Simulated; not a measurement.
# Y2GeRh3: a trial structure relaxed, part 2 of 2

Where does Y2GeRh3 go from the start given, LaAl3Pd2 type (P6/mmm, No. 191)?

DFT PBE, scalar-relativistic, plane waves, PAW. Earlier steps stand in the parts before.

### 4 Relaxing cell and atoms

The input, input.yaml:

```yaml
crystal:
  lattice:
    - [5.7502270008, 0.0, 0.0]
    - [-2.8751135004, 4.9798426602, 0.0]
    - [0.0, 0.0, 4.3974867416]
  atoms:
    - { symbol: "Y", position: [0.3333333333, 0.6666666667, 0.0] }
    - { symbol: "Y", position: [0.6666666667, 0.3333333333, 0.0] }
    - { symbol: Ge, position: [0.0, 0.0, 0.0] }
    - { symbol: Rh, position: [0.5, 0.0, 0.5] }
    - { symbol: Rh, position: [0.5, 0.5, 0.5] }
    - { symbol: Rh, position: [0.0, 0.5, 0.5] }
basis:
  ecutwfc: 420
kpoints:
  mp_grid: { grid: [12, 12, 8] }
hamiltonian:
  xc: pbe
scf:
  occupations: { method: gaussian, width: 0.1 }
output:
  forces: true
  stress: true
  eigenvalues: true
relax:
  adjacent_minimum: "off"
  f_tol: 0.01
  max_steps: 80
  cell: { stress_tol: 0.05 }
```

Command:

```console
dft run input.yaml --threads 1 --pin off --max-ram 2560MiB --backend cpu --events-out ev --progress --plain --runs-dir out
```

The program printed:

```text
Warning: RAYON_NUM_THREADS=1 ignored (pool sized by the plan → 1); use --threads N
Engine: dft, aarch64-unknown-linux-gnu
Pseudopotentials: kind: paw
Pseudopotential: Y, paw, valence charge 11, recommended cutoff 420 eV (normal), Y.paw
Pseudopotential: Ge, paw, valence charge 14, recommended cutoff 420 eV (normal), Ge.paw
Pseudopotential: Rh, paw, valence charge 17, recommended cutoff 420 eV (normal), Rh.paw
Functional definition: PBE
  parameter kappa = 0.804
  parameter beta = 0.06672455060314922
  exchange = pbe_x(kappa = kappa, mu = beta*pi^2/3)
  correlation = pbe_c(beta = beta)
Crystal: 6 atoms, lattice volume = 125.923 Å³
Basis set: ecut = 420 eV, 2487 PW (Γ), exchange–correlation on 80×80×60 points (8 copies of the dense FFT grid, shifted against one another)
Bands: 53, of which v1, the nominal top of the filled ones, is band 44 counted from 1 (43 counted from 0)
Symmetry: 24 space group operations
Space group: P6/mmm (ITA 191), of the structure as read, at distance tolerance 5.0e-5 Å
k-points: 95 of 1152
Non-local potential: Y, projectors of the file, l = 0: 3, l = 1: 2, l = 2: 2, l = 3: 1
Non-local potential: Ge, projectors of the file, l = 0: 2, l = 1: 2, l = 2: 3, l = 3: 1
Non-local potential: Rh, projectors of the file, l = 0: 3, l = 1: 2, l = 2: 2, l = 3: 1
PAW form: soft (Blöchl's): semilocal exchange-correlation on the pseudo side does not see the compensation charge
PAW one-centre angular grid: Y, 590 points (default); XC on 64 Gauss nodes
PAW one-centre angular grid: Ge, 590 points (default); XC on 64 Gauss nodes
PAW one-centre angular grid: Rh, 590 points (default); XC on 64 Gauss nodes
Initial density: superposition of atomic densities (neutral atoms: chi_scale 0, normalization atom), corrected by the library's trained network
Initial wavefunctions: pseudopotential atomic-orbital guess
Functional: x = pbe(κ = 0.804, μ = 0.2195149727645171), c = pbe(β = 0.06672455060314922)
SCF iter   1: F=—  HF=-31201.645008 eV  |F-HF|=—  |Δ(HF+E_count)|=         —  Δρ=1.17e-2  dr2=3.96e-2  ethr=1.77e-3  ⟨swp⟩=5.3  Hψ=16693  notcnv=0
preconditioner: auto → Kerker (q_TF=auto, 2.565 Å⁻¹)  [metal: Δε(μ)=0.025 eV  Ē_g=12.416 eV  σ=0.100 eV  W_gap=0.14  n_scr=32 (ndim 8)  ℏωp=25.4 eV  f_vac=0.008  D(μ)=2.64/eV (n_scr^D=20)]
SCF iter   2: F=—  HF=-31201.643550 eV  |F-HF|=—  |Δ(HF+E_count)|=   1.46e-3  Δρ=6.02e-3  dr2=1.19e-2  ethr=4.56e-5  ⟨swp⟩=1.9  Hψ=6129  notcnv=0  defer=1
SCF iter   3: F=—  HF=-31201.642099 eV  |F-HF|=—  |Δ(HF+E_count)|=   1.45e-3  Δρ=4.95e-4  dr2=4.91e-4  ethr=1.37e-5  ⟨swp⟩=1.4  Hψ=4818  notcnv=0  defer=1
SCF iter   4: F=—  HF=-31201.642092 eV  |F-HF|=—  |Δ(HF+E_count)|=   7.01e-6  Δρ=2.44e-4  dr2=8.22e-5  ethr=5.65e-7  ⟨swp⟩=2.0  Hψ=7240  notcnv=0  defer=1
SCF iter   5: F=—  HF=-31201.642078 eV  |F-HF|=—  |Δ(HF+E_count)|=   1.42e-5  Δρ=9.22e-5  dr2=1.68e-5  ethr=9.44e-8  ⟨swp⟩=2.0  Hψ=6942  notcnv=0  defer=1
SCF iter   6: F=—  HF=-31201.642074 eV  |F-HF|=—  |Δ(HF+E_count)|=   3.73e-6  Δρ=4.34e-5  dr2=5.61e-6  ethr=1.93e-8  ⟨swp⟩=2.0  Hψ=7351  notcnv=0  defer=1
SCF iter   7: F=—  HF=-31201.642075 eV  |F-HF|=—  |Δ(HF+E_count)|=   6.38e-7  Δρ=1.56e-5  dr2=9.01e-7  ethr=6.44e-9  ⟨swp⟩=2.0  Hψ=6458  notcnv=0  defer=1
SCF iter   8: F=-31201.642075 eV  HF=-31201.642075 eV  |F-HF|=7.46e-9  |Δ(HF+E_count)|=  4.18e-10  Δρ=3.99e-6  dr2=2.80e-8  ethr=1.15e-10  ⟨swp⟩=6.8  Hψ=18563  notcnv=0
SCF 1 converged in 8 iterations: F = -31201.642075 eV  dr2 = 2.80e-8
relax step   1: F+E_penalty+E_count = -31201.64207510 eV  Δ(F+E_penalty+E_count) = +0.000e0 eV  max|allowed force component| = 1.503e-17 eV/Å  Δτ_max = 0.0000 Å  P = +0.264 GPa  Ω = 125.923 Å³  (8 SCF iters, dr2 threshold 1.00e-7 eV, accepted)
Crystal: 6 atoms, lattice volume = 126.359 Å³
Basis set: ecut = 420 eV, 2499 PW (Γ), exchange–correlation on 80×80×60 points (8 copies of the dense FFT grid, shifted against one another)
Initial density: handed on by an earlier stage of this run
Initial wavefunctions: those handed on with the density
iter 1 solved again at ethr=2.60e-6 eV; its pass at ethr=3.10e-3 eV (dr2=2.26e-3 eV) is discarded
SCF iter   1: F=—  HF=-31201.644337 eV  |F-HF|=—  |Δ(HF+E_count)|=         —  Δρ=8.12e-4  dr2=2.10e-3  ethr=2.60e-6  ⟨swp⟩=2.2  Hψ=23380  notcnv=0
preconditioner: auto → Kerker (q_TF=auto, 2.564 Å⁻¹)  [metal: Δε(μ)=0.010 eV  Ē_g=12.406 eV  σ=0.100 eV  W_gap=0.06  n_scr=32 (ndim 8)  ℏωp=25.4 eV  f_vac=0.006  D(μ)=2.71/eV (n_scr^D=20)]
SCF iter   2: F=—  HF=-31201.644108 eV  |F-HF|=—  |Δ(HF+E_count)|=   2.29e-4  Δρ=4.91e-4  dr2=9.71e-4  ethr=2.42e-6  ⟨swp⟩=1.0  Hψ=5035  notcnv=0
SCF iter   3: F=—  HF=-31201.643890 eV  |F-HF|=—  |Δ(HF+E_count)|=   2.17e-4  Δρ=1.07e-4  dr2=2.93e-5  ethr=1.12e-6  ⟨swp⟩=2.0  Hψ=6300  notcnv=0
SCF iter   4: F=—  HF=-31201.643860 eV  |F-HF|=—  |Δ(HF+E_count)|=   3.06e-5  Δρ=4.52e-5  dr2=3.31e-6  ethr=3.36e-8  ⟨swp⟩=2.0  Hψ=7698  notcnv=0
SCF iter   5: F=—  HF=-31201.643858 eV  |F-HF|=—  |Δ(HF+E_count)|=   1.94e-6  Δρ=2.16e-5  dr2=1.00e-6  ethr=3.80e-9  ⟨swp⟩=2.0  Hψ=6838  notcnv=0
SCF iter   6: F=-31201.643858 eV  HF=-31201.643858 eV  |F-HF|=4.98e-8  |Δ(HF+E_count)|=   1.22e-7  Δρ=7.63e-6  dr2=1.77e-7  ethr=6.90e-10  ⟨swp⟩=4.9  Hψ=16245  notcnv=0
SCF 2 converged in 6 iterations: F = -31201.643858 eV  dr2 = 1.77e-7
relax step   2: F+E_penalty+E_count = -31201.64385774 eV  Δ(F+E_penalty+E_count) = -1.783e-3 eV  max|allowed force component| = 1.484e-17 eV/Å  Δτ_max = 0.0000 Å  P = -0.223 GPa  Ω = 126.359 Å³  energy of the carried Pulay correction = -8.150e-5 eV  (6 SCF iters, dr2 threshold 6.00e-7 eV, accepted)
Crystal: 6 atoms, lattice volume = 125.957 Å³
iter 1 solved again at ethr=8.56e-7 eV; its pass at ethr=3.10e-3 eV (dr2=7.45e-4 eV) is discarded
SCF iter   1: F=—  HF=-31201.644305 eV  |F-HF|=—  |Δ(HF+E_count)|=         —  Δρ=5.71e-4  dr2=8.58e-4  ethr=8.56e-7  ⟨swp⟩=2.7  Hψ=20323  notcnv=0
preconditioner: auto → Kerker (q_TF=auto, 2.565 Å⁻¹)  [metal: Δε(μ)=0.015 eV  Ē_g=12.410 eV  σ=0.100 eV  W_gap=0.09  n_scr=32 (ndim 8)  ℏωp=25.4 eV  f_vac=0.006  D(μ)=2.66/eV (n_scr^D=20)]
SCF iter   2: F=—  HF=-31201.644217 eV  |F-HF|=—  |Δ(HF+E_count)|=   8.80e-5  Δρ=2.45e-4  dr2=2.01e-4  ethr=8.56e-7  ⟨swp⟩=1.0  Hψ=5037  notcnv=0
SCF iter   3: F=—  HF=-31201.644156 eV  |F-HF|=—  |Δ(HF+E_count)|=   6.07e-5  Δρ=5.73e-5  dr2=1.39e-5  ethr=2.31e-7  ⟨swp⟩=1.9  Hψ=5429  notcnv=0
SCF iter   4: F=—  HF=-31201.644153 eV  |F-HF|=—  |Δ(HF+E_count)|=   3.39e-6  Δρ=1.70e-5  dr2=8.44e-7  ethr=1.60e-8  ⟨swp⟩=2.0  Hψ=6598  notcnv=0
iter 5 did not close the SCF: its close was put off for the readings that it lacked (scf_convergence_deferred on its scf_iter line)
SCF iter   5: F=-31201.644152 eV  HF=-31201.644153 eV  |F-HF|=3.28e-7  |Δ(HF+E_count)|=   1.22e-7  Δρ=1.06e-5  dr2=2.52e-7  ethr=9.70e-10  ⟨swp⟩=2.0  Hψ=7661  notcnv=0
SCF iter   6: F=-31201.644153 eV  HF=-31201.644153 eV  |F-HF|=2.88e-9  |Δ(HF+E_count)|=   1.24e-7  Δρ=4.30e-6  dr2=4.62e-8  ethr=2.90e-10  ⟨swp⟩=2.3  Hψ=17280  notcnv=0
SCF 3 converged in 6 iterations: F = -31201.644153 eV  dr2 = 4.62e-8
relax step   3: F+E_penalty+E_count = -31201.64415270 eV  Δ(F+E_penalty+E_count) = -2.950e-4 eV  max|allowed force component| = 1.715e-17 eV/Å  Δτ_max = 0.0000 Å  P = +0.072 GPa  Ω = 125.957 Å³  energy of the carried Pulay correction = +1.094e-5 eV  (6 SCF iters, dr2 threshold 2.57e-7 eV, accepted)
Crystal: 6 atoms, lattice volume = 126.074 Å³
iter 1 solved again at ethr=1.70e-7 eV; its pass at ethr=3.10e-3 eV (dr2=1.48e-4 eV) is discarded
SCF iter   1: F=—  HF=-31201.644200 eV  |F-HF|=—  |Δ(HF+E_count)|=         —  Δρ=2.29e-4  dr2=1.47e-4  ethr=1.70e-7  ⟨swp⟩=2.0  Hψ=20282  notcnv=0
preconditioner: auto → Kerker (q_TF=auto, 2.565 Å⁻¹)  [metal: Δε(μ)=0.015 eV  Ē_g=12.412 eV  σ=0.100 eV  W_gap=0.09  n_scr=32 (ndim 8)  ℏωp=25.4 eV  f_vac=0.006  D(μ)=2.68/eV (n_scr^D=20)]
SCF iter   2: F=—  HF=-31201.644194 eV  |F-HF|=—  |Δ(HF+E_count)|=   6.08e-6  Δρ=9.43e-5  dr2=3.20e-5  ethr=1.68e-7  ⟨swp⟩=1.0  Hψ=5035  notcnv=0
SCF iter   3: F=—  HF=-31201.644158 eV  |F-HF|=—  |Δ(HF+E_count)|=   3.60e-5  Δρ=2.42e-5  dr2=2.31e-6  ethr=3.68e-8  ⟨swp⟩=1.0  Hψ=5035  notcnv=0
SCF iter   4: F=—  HF=-31201.644159 eV  |F-HF|=—  |Δ(HF+E_count)|=   3.38e-7  Δρ=7.63e-6  dr2=7.76e-8  ethr=2.65e-9  ⟨swp⟩=1.4  Hψ=5141  notcnv=0
iter 5 did not close the SCF: its close was put off for the readings that it lacked (scf_convergence_deferred on its scf_iter line)
SCF iter   5: F=-31201.644159 eV  HF=-31201.644159 eV  |F-HF|=1.94e-8  |Δ(HF+E_count)|=   1.68e-8  Δρ=3.03e-6  dr2=1.34e-8  ethr=8.91e-11  ⟨swp⟩=2.0  Hψ=7845  notcnv=0
SCF iter   6: F=-31201.644159 eV  HF=-31201.644159 eV  |F-HF|=8.59e-10  |Δ(HF+E_count)|=   7.70e-9  Δρ=1.54e-6  dr2=4.14e-9  ethr=1.54e-11  ⟨swp⟩=2.0  Hψ=16572  notcnv=0
SCF 4 converged in 6 iterations: F = -31201.644159 eV  dr2 = 4.14e-9
relax step   4: F+E_penalty+E_count = -31201.64415862 eV  Δ(F+E_penalty+E_count) = -5.919e-6 eV  max|allowed force component| = 3.585e-17 eV/Å  Δτ_max = 0.0000 Å  P = -0.000 GPa  Ω = 126.074 Å³  energy of the carried Pulay correction = -1.751e-5 eV  (6 SCF iters, dr2 threshold 1.89e-8 eV, accepted)
Initial wavefunctions: pseudopotential atomic-orbital guess (no wavefunctions were taken with the density)
iter 1 solved again at ethr=3.15e-7 eV; its pass at ethr=3.10e-3 eV (dr2=2.74e-4 eV) is discarded
SCF iter   1: F=—  HF=-31201.643843 eV  |F-HF|=—  |Δ(HF+E_count)|=         —  Δρ=1.88e-4  dr2=9.42e-7  ethr=3.15e-7  ⟨swp⟩=3.1  Hψ=28180  notcnv=0
preconditioner: auto → Kerker (q_TF=auto, 2.565 Å⁻¹)  [metal: Δε(μ)=0.015 eV  Ē_g=12.411 eV  σ=0.100 eV  W_gap=0.09  n_scr=32 (ndim 8)  ℏωp=25.4 eV  f_vac=0.006  D(μ)=2.68/eV (n_scr^D=20)]
SCF iter   2: F=—  HF=-31201.644084 eV  |F-HF|=—  |Δ(HF+E_count)|=   2.41e-4  Δρ=9.53e-5  dr2=2.41e-7  ethr=1.08e-9  ⟨swp⟩=2.0  Hψ=8108  notcnv=0
SCF iter   3: F=—  HF=-31201.644175 eV  |F-HF|=—  |Δ(HF+E_count)|=   9.10e-5  Δρ=1.93e-6  dr2=2.34e-9  ethr=2.77e-10  ⟨swp⟩=2.0  Hψ=5974  notcnv=0
SCF iter   4: F=—  HF=-31201.644175 eV  |F-HF|=—  |Δ(HF+E_count)|=   1.86e-8  Δρ=5.61e-7  dr2=8.38e-10  ethr=2.69e-12  ⟨swp⟩=2.1  Hψ=7868  notcnv=0
SCF iter   5: F=—  HF=-31201.644175 eV  |F-HF|=—  |Δ(HF+E_count)|=  1.75e-10  Δρ=4.18e-7  dr2=4.91e-10  ethr=1.00e-12  ⟨swp⟩=2.0  Hψ=6415  notcnv=0
SCF iter   6: F=—  HF=-31201.644175 eV  |F-HF|=—  |Δ(HF+E_count)|=  2.55e-11  Δρ=2.82e-7  dr2=1.94e-10  ethr=1.00e-12  ⟨swp⟩=2.0  Hψ=5811  notcnv=0
SCF iter   7: F=-31201.644175 eV  HF=-31201.644175 eV  |F-HF|=3.64e-12  |Δ(HF+E_count)|=  7.28e-12  Δρ=7.71e-8  dr2=1.35e-11  ethr=1.00e-12  ⟨swp⟩=3.0  Hψ=16379  notcnv=0
SCF 5 converged in 7 iterations: F = -31201.644175 eV  dr2 = 1.35e-11
relax step   5: F+E_penalty+E_count = -31201.64417509 eV  Δ(F+E_penalty+E_count) = -1.647e-5 eV  max|allowed force component| = 3.681e-17 eV/Å  Δτ_max = 0.0000 Å  P = -0.001 GPa  Ω = 126.074 Å³  stress off target by 1.09e-3 GPa  SCF on the basis re-selected at this cell (its energy is not comparable with the rows above)  (7 SCF iters)
basis re-selected at this cell: Δ(F+E_penalty+E_count) = -1.647e-5 eV, ΔP = -0.000 GPa vs the last step (what re-selecting the basis moved, of the pressure what is left beyond the Pulay correction that the steps carried, after the strain that the cell walked since its last selection, with what the two solves' SCF thresholds leave and, on support functions, any second-order correction that the steps lacked; it is no measure of the basis error at this ecutwfc). This SCF's stress stands 1.09e-3 GPa from its target on what of the cell is left free (relax.cell.stress_tol is 5.00e-2 GPa) and its largest allowed force component is 3.68e-17 eV/Å (relax.f_tol is 1.00e-2 eV/Å): within both
SCF converged after 7 iterations
Free energy (F): -31201.644175 eV
Harris-Foulkes:  -31201.644175 eV  (|F-HF|=3.64e-12)
Internal energy: -31201.630791 eV  (E = F + TS)
E sigma→0 (E₀):  -31201.637483 eV
Entropy (-TS):   -0.013384 eV (-2.231 meV/atom)
Fermi energy:    13.291228 eV
--- Per-component energies (eV) ---
  E_band       = -907.531799
  E_kinetic    = 2450.976486
  E_local      = -10309.822841  (includes V_loc(G=0)·N_el)
  E_nonlocal   = 1590.153797
  E_hartree    = 3947.259505
  E_xc         = -1088.052920
  E_vxc        = -1298.237297  (∫ρ·V_xc dr)
  E_paw        = -18433.293528  (= ΣΔE_a)
  E_vpaw       = -1235.124129  (= ΣTr[D̂ρ^β])
  E_aug_tail   = 0.002992  (compensation charges beyond the density's cutoff)
  E_ewald      = -9358.854282
  E_smearing   = -0.013384  (= −TS)
  E_closure    = -0.000000  (closes the sum)
  Σ components = -31201.644175   (vs F -31201.644175, Δ=0.00e0)
--- Forces (eV/Å), atoms counted from 1 ---
  atom   1  Y      0.00000000    -0.00000000     0.00000000
  atom   2  Y      0.00000000     0.00000000    -0.00000000
  atom   3  Ge     0.00000000    -0.00000000     0.00000000
  atom   4  Rh     0.00000000     0.00000000     0.00000000
  atom   5  Rh     0.00000000     0.00000000     0.00000000
  atom   6  Rh     0.00000000    -0.00000000     0.00000000
  max |Σ_I F_I| component: 4.63e-18 eV/Å
--- Stress (GPa, compression-positive) ---
       -0.001092      -0.000000      -0.000000
       -0.000000      -0.001092       0.000000
       -0.000000       0.000000       0.000322
  P = ⅓ Tr σ = -0.0006 GPa (-0.006 kbar)
--- Band table (eV; the first three rows and the last of 95) ---
  k-point 0: bands = ["-64.4882", "-64.4632", "-64.4632", "-32.6439", "-32.4967", "-32.4615", "-32.4615", "-32.4337", "-32.4337", "-32.2797", "-32.2797", "-32.2264", "-28.7698", "-28.6600", "-11.6029", "-11.5751", "-11.5751", "-11.5246", "-11.5246", "-9.1307", "-9.1307", "-8.8044", "-8.8027", "-8.6736", "-8.6736", "4.7779", "8.0684", "10.2130", "10.2130", "10.3100", "10.3100", "10.3431", "10.8222", "11.1010", "11.1010", "11.1625", "11.1625", "11.6351", "12.2214", "12.2214", "12.5201", "12.8037", "12.8037", "13.1139", "13.8720", "14.0960", "14.5330", "14.5330", "15.9529", "16.3563", "16.3563", "18.6732", "18.6732"]
  k-point 1: bands = ["-64.4882", "-64.4632", "-64.4632", "-32.6425", "-32.4997", "-32.4618", "-32.4618", "-32.4336", "-32.4336", "-32.2797", "-32.2797", "-32.2264", "-28.7645", "-28.6628", "-11.6028", "-11.5752", "-11.5752", "-11.5246", "-11.5246", "-9.1243", "-9.1243", "-8.8247", "-8.7927", "-8.6765", "-8.6765", "4.8427", "8.1927", "10.2074", "10.2074", "10.2605", "10.2605", "10.4628", "10.4893", "10.9940", "10.9940", "11.2190", "11.2190", "11.3157", "12.4246", "12.4246", "12.5033", "12.8019", "12.8019", "13.6100", "13.9512", "14.0963", "14.6627", "14.6627", "15.9077", "16.3111", "16.3111", "17.8826", "17.8826"]
  k-point 2: bands = ["-64.4882", "-64.4632", "-64.4632", "-32.6391", "-32.5070", "-32.4625", "-32.4625", "-32.4335", "-32.4335", "-32.2796", "-32.2796", "-32.2263", "-28.7516", "-28.6695", "-11.6024", "-11.5753", "-11.5753", "-11.5245", "-11.5245", "-9.1087", "-9.1087", "-8.8733", "-8.7683", "-8.6833", "-8.6833", "5.0087", "8.5022", "9.9384", "10.1203", "10.1203", "10.1241", "10.1241", "10.5902", "10.8580", "10.8580", "10.9164", "11.4904", "11.4904", "12.4634", "12.8146", "12.8146", "12.8828", "12.8828", "13.9440", "14.0969", "14.6244", "14.8163", "14.8163", "15.7806", "16.2841", "16.2841", "16.4824", "16.4824"]
  k-point 94: bands = ["-64.4757", "-64.4757", "-64.4632", "-32.5181", "-32.5181", "-32.4905", "-32.4905", "-32.4635", "-32.3907", "-32.3230", "-32.2698", "-32.2698", "-28.7064", "-28.7064", "-11.6028", "-11.5755", "-11.5755", "-11.5227", "-11.5227", "-9.1524", "-8.8939", "-8.8939", "-8.8370", "-8.8370", "-8.6285", "5.4565", "10.1785", "10.2231", "10.2231", "10.4598", "10.4598", "10.5639", "10.9085", "10.9085", "10.9687", "10.9687", "11.3059", "11.3798", "11.5627", "11.5627", "12.0525", "12.0525", "12.1290", "13.0086", "13.0086", "13.1152", "14.3419", "15.0010", "15.0010", "15.9968", "17.3871", "17.3871", "17.5627"]
--- Relaxed structure (4 steps of the walk, 4 accepted, 1 SCFs on fresh bases) ---
  F+E_penalty+E_count = -31201.64417509 eV   max|allowed force component| = 3.681e-17 eV/Å   (the final SCF, on the basis selected at the relaxed cell)
  cell:  # Å, volume = 126.0736 Å³
    - [5.735741937670003, 0.0, 1.1783902847211345e-33]
    - [-2.8678709688350015, 4.967298227574003, 3.4461529615065414e-19]
    - [9.011741019582193e-34, 3.04315075631557e-19, 4.425010354373551]
  atoms:
    - { symbol: Y, position: [0.3333333333333333, 0.6666666666666667, -9.027796614315168e-35] }
    - { symbol: Y, position: [0.6666666666666667, 0.3333333333333333, 9.930576275746685e-35] }
    - { symbol: Ge, position: [-1.1902878417606982e-36, -1.3428650677615116e-35, -3.564139912622274e-38] }
    - { symbol: Rh, position: [0.5, 6.018531076210112e-36, 0.5] }
    - { symbol: Rh, position: [0.5, 0.49999999999999994, 0.5] }
    - { symbol: Rh, position: [-2.777089154099163e-17, 0.49999999999999994, 0.5] }
```

Wall time 2.9 min (1 thread of Arm Neoverse V2, shared host); peak memory 0.71 GiB.

Relaxation path:

| step | energy from step 1 (eV/cell) | largest force component (eV/Å) | pressure (GPa) | volume (Å³) |
| --- | --- | --- | --- | --- |
| 1 | 0.0000 | 0.0000 | 0.26 | 125.92 |
| 2 | -0.0018 | 0.0000 | -0.22 | 126.36 |
| 3 | -0.0021 | 0.0000 | 0.07 | 125.96 |
| 4 | -0.0021 | 0.0000 | 0.00 | 126.07 |
| 5 | -0.0021 | 0.0000 | 0.00 | 126.07 |

Step 1 is the start. Step 5 repeats the geometry before it on a plane-wave basis chosen anew for that cell, so its energy need not be comparable with the rows above.

|  | before | after | change |
| --- | --- | --- | --- |
| a (Å) | 5.750 | 5.736 | -0.3 % |
| b (Å) | 5.750 | 5.736 | -0.3 % |
| c (Å) | 4.397 | 4.425 | +0.6 % |
| volume (Å³/atom) | 20.99 | 21.01 | +0.1 % |
| shortest distance (Å) | 2.755 | 2.763 | +0.3 % |
| space group (0.01 Å) | P6/mmm | P6/mmm | same |

The run keeps the 24 symmetry operations of the start, so it could not have lowered the symmetry.

### 5 Changing settings: ecutwfc 350 eV

Edit input.yaml of step 4 so:

```diff
@@ -2,5 +2,5 @@
   lattice:
-    - [5.7502270008, 0.0, 0.0]
-    - [-2.8751135004, 4.9798426602, 0.0]
-    - [0.0, 0.0, 4.3974867416]
+    - [5.7357419377, 0.0, 0.0]
+    - [-2.8678709688, 4.9672982276, 0.0]
+    - [0.0, 0.0, 4.4250103544]
   atoms:
@@ -13,3 +13,3 @@
 basis:
-  ecutwfc: 420
+  ecutwfc: "350 eV"
 kpoints:
@@ -22,8 +22,3 @@
   forces: true
+  eigenvalues: true
   stress: true
-  eigenvalues: true
-relax:
-  adjacent_minimum: "off"
-  f_tol: 0.01
-  max_steps: 80
-  cell: { stress_tol: 0.05 }
```

Command:

```console
dft run input.yaml --threads 1 --pin off --max-ram 2560MiB --backend cpu --events-out ev --progress --plain --runs-dir out
```

The program printed (excerpt; [...] marks lines left out):

```text
Warning: basis.ecutwfc = 350 eV is below the records' recommended 420 eV, and the density's cutoff is lower with it unless basis.ecutrho_ratio is high enough to keep the records' density cutoff: compare with a run at a higher cutoff
Warning: RAYON_NUM_THREADS=1 ignored (pool sized by the plan → 1); use --threads N
[...]
[... 5 set-up lines as earlier in the session ...]
[...]
Crystal: 6 atoms, lattice volume = 126.074 Å³
Basis set: ecut = 350 eV, 1879 PW (Γ), exchange–correlation on 72×72×60 points (8 copies of the dense FFT grid, shifted against one another)
Bands: 53, of which v1, the nominal top of the filled ones, is band 44 counted from 1 (43 counted from 0)
[... 1 set-up line as earlier in the session ...]
[...]
k-points: 95 of 1152
[...]
SCF iter   1: F=—  HF=-31201.609775 eV  |F-HF|=—  |Δ(HF+E_count)|=         —  Δρ=1.19e-2  dr2=4.45e-2  ethr=1.77e-3  ⟨swp⟩=5.0  Hψ=16621  notcnv=0
[...]
SCF iter   8: F=-31201.605876 eV  HF=-31201.605876 eV  |F-HF|=4.57e-9  |Δ(HF+E_count)|=   5.52e-9  Δρ=4.18e-6  dr2=2.43e-8  ethr=1.15e-10  ⟨swp⟩=6.4  Hψ=18193  notcnv=0
[...]
SCF converged after 8 iterations
Free energy (F): -31201.605876 eV
[...]
E sigma→0 (E₀):  -31201.599172 eV
Entropy (-TS):   -0.013409 eV (-2.235 meV/atom)
Fermi energy:    13.291878 eV
[...]
--- Forces (eV/Å), atoms counted from 1 ---
  atom   1  Y      0.00000000     0.00000000     0.00000000
  atom   2  Y     -0.00000000    -0.00000000     0.00000000
  atom   3  Ge     0.00000000    -0.00000000     0.00000000
  atom   4  Rh     0.00000000     0.00000000     0.00000000
  atom   5  Rh    -0.00000000    -0.00000000     0.00000000
  atom   6  Rh     0.00000000    -0.00000000     0.00000000
[...]
--- Stress (GPa, compression-positive) ---
       -0.003924      -0.000000       0.000000
       -0.000000      -0.003924       0.000000
        0.000000       0.000000      -0.007134
  P = ⅓ Tr σ = -0.0050 GPa (-0.050 kbar)
--- Band table (eV; the first three rows and the last of 95) ---
[...]
```

Run time: 25 s. Hardware: 1 thread of Arm Neoverse V2, shared host; peak memory 0.6 GiB.

```csv
run,ending,energy change,pressure (GPa),gap (eV),force (eV/Å),cycles,time
step 4,converged,0,0.0,0.00,0.00,-,2.9 min
variant,converged,+6.4 meV/atom,0.0,0.00,0.00,8,25 s
```

Changing the cutoff moves the energy by +6.4 meV/atom. The lower cutoff gives the higher energy: the smaller basis describes the state less well. The log warns that the cutoff is under what these potentials recommend, so the shift is basis error. These settings are too coarse to quote as the system's properties.

### 6 Results

The summary covers parts 1 to 2. Changes of volume or cell count from the first structure of part 1.

Formation energies count from the elements, computed with the same settings in runs not shown here.

```
                          quantity                                                                       value
                              cell  a = 5.736 Å, b = 5.736 Å, c = 4.425 Å, α = 90.00°, β = 90.00°, γ = 120.00°
                       space group                                                            P6/mmm (No. 191)
                            volume                                                               21.01 Å³/atom
                   gap on the mesh                                                                none (metal)
formation energy from the elements                                                              -0.109 eV/atom
```

In words: The space group stayed P6/mmm, and from the first guess the volume went from 17.71 to 21.01 Å³/atom. With -0.11 eV/atom it lies under the elements, which doesn't yet make it stable against other compounds of them.
